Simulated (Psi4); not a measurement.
**SiNHF3 (SMILES [NH][Si](F)(F)F): UHSE06/6-31G(d) (spherical functions)**

What is the vertical ionisation energy of SiNHF3 at UHSE06/6-31G* (spherical functions)? The job is set up through a QCSchema input.

The calculation is run with Psi4 1.11.

### Step 1. Starting point

The species is SiNHF3 (6 atoms), meant as a doublet with charge 0. SMILES: `[NH][Si](F)(F)F`. The coordinates come from a PBE0-D4/def2-TZVP relaxation.

Bond lengths: N1–Si2 1.723 Å, Si2–F3 1.568 Å, Si2–F4 1.573 Å, Si2–F5 1.573 Å, N1–H6 1.021 Å. Angles: N1–Si2–F3 109.4°, N1–Si2–F4 111.5°, N1–Si2–F5 111.4°, F3–Si2–F4 107.8°, F3–Si2–F5 107.8°, F4–Si2–F5 108.9°, Si2–N1–H6 114.3°.

### Step 2. The energy at UHSE06/6-31G(d) (spherical functions)

Contents of job.json:

```json
{
 "schema_name": "qcschema_input",
 "schema_version": 1,
 "molecule": {
  "schema_name": "qcschema_molecule",
  "schema_version": 2,
  "symbols": ["N", "Si", "F", "F", "F", "H"],
  "geometry": [-1.84153811, 1.14252841, 1.34907548, 0.36585098, -0.16931946, -0.65403421, -0.16459515, 0.73245785, -3.42531757, 0.23262529, -3.13959098, -0.62398757, 3.12239448, 0.67954551, 0.06727425, -1.63518002, 0.63381414, 3.19968427],
  "molecular_charge": 0,
  "molecular_multiplicity": 2,
  "fix_symmetry": "c1"
 },
 "driver": "energy",
 "model": {
  "method": "hse06",
  "basis": "6-31G*"
 },
 "keywords": {
  "reference": "uks",
  "puream": true,
  "e_convergence": 1e-09,
  "d_convergence": 1e-08,
  "scf_type": "pk",
  "dft_radial_points": 99,
  "dft_spherical_points": 590,
  "maxiter": 100,
  "scf_properties": ["MULLIKEN_CHARGES", "DIPOLE", "LOWDIN_CHARGES"]
 }
}
```

On the command line:

```sh
psi4 --qcschema job.json -n 1 --memory 2200MB
```

stdout:

```text
[...]
  Running in c1 symmetry.
[...]
  Nuclear repulsion =  256.064953510434805
[...]
  Multiplicity = 2
[...]
  Nalpha       = 25
  Nbeta        = 24
[...]
    Number of basis functions: 76
[...]
   @UKS iter   1:  -643.91374770815310   -5.10150e-01   8.52767e-03 ADIIS/DIIS
[...]
   @UKS iter  12:  -644.06716360789767   -2.38742e-12   5.67107e-09 DIIS
[...]
   @S^2 Observed:                7.528871073E-01
[...]
    Orbital Energies [Eh]
    ---------------------
    Alpha Occupied:
       1A    -66.367332     2A    -24.786886     3A    -24.786826
       4A    -24.780993     5A    -14.436441     6A     -5.428715
       7A     -3.764247     8A     -3.763940     9A     -3.761426
      10A     -1.249442    11A     -1.222637    12A     -1.218718
      13A     -0.891303    14A     -0.594993    15A     -0.525432
      16A     -0.524456    17A     -0.511512    18A     -0.467603
      19A     -0.466436    20A     -0.457679    21A     -0.448343
      22A     -0.435385    23A     -0.424997    24A     -0.360023
      25A     -0.335265
    Alpha Virtual:
[...]
  @UKS Final Energy:  -644.06716360789767
   => Energetics <=
    Nuclear Repulsion Energy =            256.0649535104348047
    One-Electron Energy =               -1403.9701858480814280
    Two-Electron Energy =                 549.5525237135826728
    DFT Exchange-Correlation Energy =     -45.7144549838337610
    Empirical Dispersion Energy =           0.0000000000000000
    VV10 Nonlocal Energy =                  0.0000000000000000
    Total Energy =                       -644.0671636078976690
[...]
 Multipole Moments:
 ------------------------------------------------------------------------------------
     Multipole            Electronic (a.u.)      Nuclear  (a.u.)        Total (a.u.)
 ------------------------------------------------------------------------------------
 L = 1.  Multiply by 2.5417464519 to convert [e a0] to [Debye]
 Dipole X            :          1.9539524           -1.9662838           -0.0123314
 Dipole Y            :         -1.0964055            0.9656641           -0.1307415
 Dipole Z            :         -2.1140814            2.8531712            0.7390899
 Magnitude           :                                                    0.7506659
[...]
  Mulliken Charges: (a.u.)
   Center  Symbol    Alpha    Beta     Spin     Total
       1     N     4.28111  3.27167  1.00945 -0.55278
       2    SI     6.33748  6.33322  0.00427  1.32930
       3     F     4.68924  4.68689  0.00235 -0.37613
       4     F     4.69466  4.68437  0.01029 -0.37903
       5     F     4.69470  4.68419  0.01051 -0.37889
       6     H     0.30280  0.33967 -0.03687  0.35753
   Total alpha = 25.00000, Total beta = 24.00000, Total charge = -0.00000
  Lowdin Charges: (a.u.)
   Center  Symbol    Alpha    Beta     Spin     Total
[...]
```

The result, in JSON:

```text
{
 "driver": "energy",
 "model": {
  "method": "hse06",
  "basis": "6-31G*"
 },
 "success": true,
 "return_result": -644.0671636078977,
 "properties": {
  "calcinfo_nbasis": 76,
  "calcinfo_nmo": 76,
  "calcinfo_nalpha": 25,
  "calcinfo_nbeta": 24,
  "calcinfo_natom": 6,
  "nuclear_repulsion_energy": 256.0649535104348,
  "return_energy": -644.0671636078977,
  "scf_one_electron_energy": -1403.9701858480814,
  "scf_two_electron_energy": 549.5525237135827,
  "scf_xc_energy": -45.71445498383376,
  "scf_dipole_moment": [-0.012331402086478871, -0.1307414562843776, 0.7390898846662735],
  "scf_total_energy": -644.0671636078977,
  "scf_iterations": 12
 }
}
```

It took 56 s on 1 thread of Intel Xeon Platinum 8259CL at 2.50GHz (Skylake/Cascade Lake), shared host; peak memory 0.92 GiB.

### Step 3. The singlet cation, same level

Contents of f3hnsi.json:

```json
{
  "schema_name": "qcschema_input",
  "schema_version": 1,
  "molecule": {
    "schema_name": "qcschema_molecule",
    "schema_version": 2,
    "symbols": ["N", "Si", "F", "F", "F", "H"],
    "geometry": [-1.84153811, 1.14252841, 1.34907548, 0.36585098, -0.16931946, -0.65403421, -0.16459515, 0.73245785, -3.42531757, 0.23262529, -3.13959098, -0.62398757, 3.12239448, 0.67954551, 0.06727425, -1.63518002, 0.63381414, 3.19968427],
    "molecular_charge": 1,
    "molecular_multiplicity": 1,
    "fix_symmetry": "c1"
  },
  "driver": "energy",
  "model": {
    "method": "hse06",
    "basis": "6-31G*"
  },
  "keywords": {
    "reference": "rks",
    "puream": true,
    "e_convergence": 1e-09,
    "d_convergence": 1e-08,
    "scf_type": "pk",
    "dft_radial_points": 99,
    "dft_spherical_points": 590,
    "scf_properties": ["MAYER_INDICES", "DIPOLE", "WIBERG_LOWDIN_INDICES"]
  }
}
```

On the command line:

```sh
psi4 --qcschema f3hnsi.json -n 1 --memory 2200MB
```

stdout:

```text
[...]
  Running in c1 symmetry.
[...]
  Nuclear repulsion =  256.064953510434805
[...]
  Multiplicity = 1
[...]
  Nalpha       = 24
  Nbeta        = 24
[...]
    Number of basis functions: 76
[...]
   @RKS iter   1:  -643.47677787886323   -7.31804e-02   7.07686e-03 DIIS/ADIIS
[...]
   @RKS iter  14:  -643.58311562164727   -2.04636e-12   5.10284e-09 DIIS
[...]
    Orbital Energies [Eh]
    ---------------------
    Doubly Occupied:
       1A    -66.640869     2A    -25.045148     3A    -25.044566
       4A    -25.014444     5A    -14.860375     6A     -5.701666
       7A     -4.036691     8A     -4.036401     9A     -4.035594
      10A     -1.493610    11A     -1.469543    12A     -1.449327
      13A     -1.234731    14A     -0.879623    15A     -0.804311
      16A     -0.765210    17A     -0.753051    18A     -0.722343
      19A     -0.701837    20A     -0.701694    21A     -0.688371
      22A     -0.678258    23A     -0.660967    24A     -0.655761
[...]
  @RKS Final Energy:  -643.58311562164727
   => Energetics <=
    Nuclear Repulsion Energy =            256.0649535104348047
    One-Electron Energy =               -1390.6307531178758836
    Two-Electron Energy =                 536.3390448998044349
    DFT Exchange-Correlation Energy =     -45.3563609140107360
    Empirical Dispersion Energy =           0.0000000000000000
    VV10 Nonlocal Energy =                  0.0000000000000000
    Total Energy =                       -643.5831156216472664
[...]
 Multipole Moments:
 ------------------------------------------------------------------------------------
     Multipole            Electronic (a.u.)      Nuclear  (a.u.)        Total (a.u.)
 ------------------------------------------------------------------------------------
 L = 1.  Multiply by 2.5417464519 to convert [e a0] to [Debye]
 Dipole X            :          0.7975389           -1.9662838           -1.1687449
 Dipole Y            :         -0.4634021            0.9656641            0.5022620
 Dipole Z            :         -0.7582789            2.8531712            2.0948924
 Magnitude           :                                                    2.4508786
[...]
```

The result, in JSON:

```text
{
 "driver": "energy",
 "model": {
  "method": "hse06",
  "basis": "6-31G*"
 },
 "success": true,
 "return_result": -643.5831156216473,
 "properties": {
  "calcinfo_nbasis": 76,
  "calcinfo_nmo": 76,
  "calcinfo_nalpha": 24,
  "calcinfo_nbeta": 24,
  "calcinfo_natom": 6,
  "nuclear_repulsion_energy": 256.0649535104348,
  "return_energy": -643.5831156216473,
  "scf_one_electron_energy": -1390.6307531178759,
  "scf_two_electron_energy": 536.3390448998044,
  "scf_xc_energy": -45.356360914010736,
  "scf_dipole_moment": [-1.1687448765651784, 0.5022619661250463, 2.094892383217568],
  "scf_total_energy": -643.5831156216473,
  "scf_iterations": 14
 }
}
```

It took 47 s on 1 thread of Intel Xeon Platinum 8259CL at 2.50GHz (Skylake/Cascade Lake), shared host; peak memory 0.92 GiB.

### Step 4. Summary of results

At UHSE06/6-31G* (spherical functions):

| quantity | value |
| --- | --- |
| doublet SiNHF3: total energy | -644.06716 Eh |
| doublet SiNHF3: dipole moment | 1.91 D |
| doublet SiNHF3: HOMO energy (highest over α and β) | -8.51 eV |
| doublet SiNHF3: LUMO energy (lowest over α and β) | -4.54 eV |
| doublet SiNHF3: ⟨S²⟩ | 0.753 |
| singlet cation: total energy | -643.58312 Eh |
| singlet cation: HOMO energy | -17.84 eV |
| singlet cation: LUMO energy | -16.12 eV |
| singlet cation: HOMO–LUMO gap | 1.72 eV |
| vertical ionisation energy (to the singlet cation) | 13.172 eV |

**Reading.** Removing an electron at fixed nuclei costs 13.17 eV (1271 kJ/mol). Only the singlet of the ionised species was computed; a triplet could lie lower.
